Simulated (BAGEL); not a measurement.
**UHF/6-31G(d) (density fitting with qzvpp-jkfit, spherical functions) run of AlOF2 (SMILES [O][Al]([F])[F])**

What is the vertical electron affinity of AlOF2 at UHF/6-31G* (density fitting with qzvpp-jkfit, spherical functions)? 

The calculation is run with BAGEL 1.2.2.

### Step 1. The system as given

AlOF2 has 4 atoms, charge 0, and is taken as a doublet. As SMILES, `[O][Al]([F])[F]`. The coordinates come from a PBE0-D4/def2-TZVP relaxation.

Bond lengths: O1–Al2 1.725 Å, Al2–F3 1.631 Å, Al2–F4 1.631 Å. Angles: O1–Al2–F3 119.0°, O1–Al2–F4 119.0°, F3–Al2–F4 122.1°.

### Step 2. A single-point energy at UHF/6-31G(d) (density fitting with qzvpp-jkfit, spherical functions)

File calc.json:

```json
{ "bagel": [

{
  "title": "molecule",
  "basis": "6-31gs.json",
  "df_basis": "qzvpp-jkfit",
  "angstrom": "true",
  "geometry": [
    { "atom": "O", "xyz": [    0.682900,   -0.910900,    1.260000 ] },
    { "atom": "Al", "xyz": [   -0.000600,    0.004300,   -0.032400 ] },
    { "atom": "F", "xyz": [   -1.477200,   -0.401600,   -0.592500 ] },
    { "atom": "F", "xyz": [    0.850400,    1.247900,   -0.655300 ] }
  ]
},
{
  "title": "uhf",
  "nopen": 1
},
{
  "title": "print",
  "file": "orbitals.molden",
  "orbitals": "true"
}

]}
```

The basis set 6-31G* is read from a file made from the Basis Set Exchange's data (not shown).

On the command line:

```console
$ BAGEL_NUM_THREADS=1 BAGEL calc.json > calc.out
```

Output:

```text
* using 1 threads per process

  ===============================================================
  ===============================================================

  *** Geometry ***

  { "atom" : "O", "xyz" : [      1.290494,     -1.721352,      2.381055 ] },
  { "atom" : "Al", "xyz" : [     -0.001134,      0.008126,     -0.061227 ] },
  { "atom" : "F", "xyz" : [     -2.791503,     -0.758914,     -1.119663 ] },
  { "atom" : "F", "xyz" : [      1.607023,      2.358189,     -1.238338 ] },

  Number of auxiliary basis functions:      359

  Since a DF basis is specified, we compute 2- and 3-index integrals:
    o Being stored without compression. Storage requirement is 0.010 GB

  Number of basis functions:       60
  Number of electrons      :       39

    * METHOD: MOLECULE                             0.10

  *** Open-shell HF ***

  === Nuclear Repulsion ===
   149.2287793447

      * DIIS with orbital gradients will be used.

  === UHF iteration (6-31gs.json) ===
      0       -515.53453849          0.05936425           0.06
      1       -515.69714838          0.03789179           0.06
      2       -515.75543741          0.02283259           0.06
      3       -515.78938080          0.00077294           0.06
      4       -515.78951640          0.00032253           0.06
      5       -515.78955753          0.00009599           0.06
      6       -515.78957086          0.00002558           0.06
      7       -515.78957446          0.00000726           0.06
      8       -515.78957528          0.00000348           0.06
      9       -515.78957560          0.00000135           0.06
     10       -515.78957565          0.00000040           0.06
     11       -515.78957565          0.00000018           0.06
     12       -515.78957565          0.00000004           0.06
     13       -515.78957565          0.00000001           0.06
     14       -515.78957565          0.00000001           0.06
    * SCF iteration converged.

    * S^2 (UHF) is 0.7559

    * Permanent dipole moment:
           (    0.043322,    -0.057984,     0.081831) a.u.

    * METHOD: UHF                                  0.92

    * METHOD: PRINT                                0.01

  ===============================================================
```

Wall time 1.2 s (1 thread of Arm Neoverse V2, shared host).

### Step 3. The singlet anion at the same level

File input.json:

```json
{ "bagel" : [

{
  "title" : "molecule",
  "basis" : "6-31gs.json",
  "df_basis" : "qzvpp-jkfit",
  "angstrom" : true,
  "geometry" : [
    { "atom" : "O", "xyz" : [       0.682900,      -0.910900,       1.260000 ] },
    { "atom" : "Al", "xyz" : [      -0.000600,       0.004300,      -0.032400 ] },
    { "atom" : "F", "xyz" : [      -1.477200,      -0.401600,      -0.592500 ] },
    { "atom" : "F", "xyz" : [       0.850400,       1.247900,      -0.655300 ] }
  ]
},

{
  "title" : "hf",
  "charge" : -1
},

{
  "title" : "print",
  "file" : "orbitals.molden",
  "orbitals" : true
}

]}
```

The basis set 6-31G* is read from a file made from the Basis Set Exchange's data (not shown).

On the command line:

```console
$ BAGEL_NUM_THREADS=1 BAGEL input.json > input.out
```

Output:

```text
* using 1 threads per process

  ===============================================================
  ===============================================================

  *** Geometry ***

  { "atom" : "O", "xyz" : [      1.290494,     -1.721352,      2.381055 ] },
  { "atom" : "Al", "xyz" : [     -0.001134,      0.008126,     -0.061227 ] },
  { "atom" : "F", "xyz" : [     -2.791503,     -0.758914,     -1.119663 ] },
  { "atom" : "F", "xyz" : [      1.607023,      2.358189,     -1.238338 ] },

  Number of auxiliary basis functions:      359

  Since a DF basis is specified, we compute 2- and 3-index integrals:
    o Being stored without compression. Storage requirement is 0.010 GB

  Number of basis functions:       60
  Number of electrons      :       39

    * METHOD: MOLECULE                             0.10

  *** RHF ***

  === Nuclear Repulsion ===
   149.2287793447

      * DIIS with orbital gradients will be used.

  === RHF iteration (6-31gs.json) ===
      0       -515.31527381          0.03992508           0.03
      1       -515.35117563          0.04070919           0.03
      2       -515.79086164          0.00572442           0.03
      3       -515.79967678          0.00094831           0.03
      4       -515.80010333          0.00024079           0.03
      5       -515.80015697          0.00007114           0.03
      6       -515.80016365          0.00003092           0.03
      7       -515.80016513          0.00000968           0.03
      8       -515.80016523          0.00000312           0.03
      9       -515.80016524          0.00000106           0.03
     10       -515.80016524          0.00000025           0.03
     11       -515.80016524          0.00000012           0.03
     12       -515.80016524          0.00000006           0.03
     13       -515.80016524          0.00000002           0.03
     14       -515.80016524          0.00000001           0.03
    * SCF iteration converged.

    * Permanent dipole moment:
           (    0.856956,    -1.147469,     1.620366) a.u.

    * METHOD: HF                                   0.50

    * METHOD: PRINT                                0.01

  ===============================================================
```

Run time: 0.78 s. Hardware: 1 thread of Arm Neoverse V2, shared host.

### Step 4. Summary of results

Level: UHF/6-31G* (density fitting with qzvpp-jkfit, spherical functions).

| quantity | value |
| --- | --- |
| doublet AlOF2: total energy | -515.78958 Eh |
| doublet AlOF2: dipole moment | 0.28 D |
| doublet AlOF2: ⟨S²⟩ | 0.756 |
| singlet anion: total energy | -515.80017 Eh |
| singlet anion: HOMO energy | -3.35 eV |
| singlet anion: LUMO energy | 7.44 eV |
| singlet anion: HOMO–LUMO gap (to an unbound level, set by the basis) | 10.79 eV |
| vertical electron affinity (to the singlet anion) | 0.288 eV |

**Reading.** At fixed nuclei the extra electron is bound by 0.29 eV (6.6 kcal/mol). The basis has no diffuse functions, so the error can pass this value.
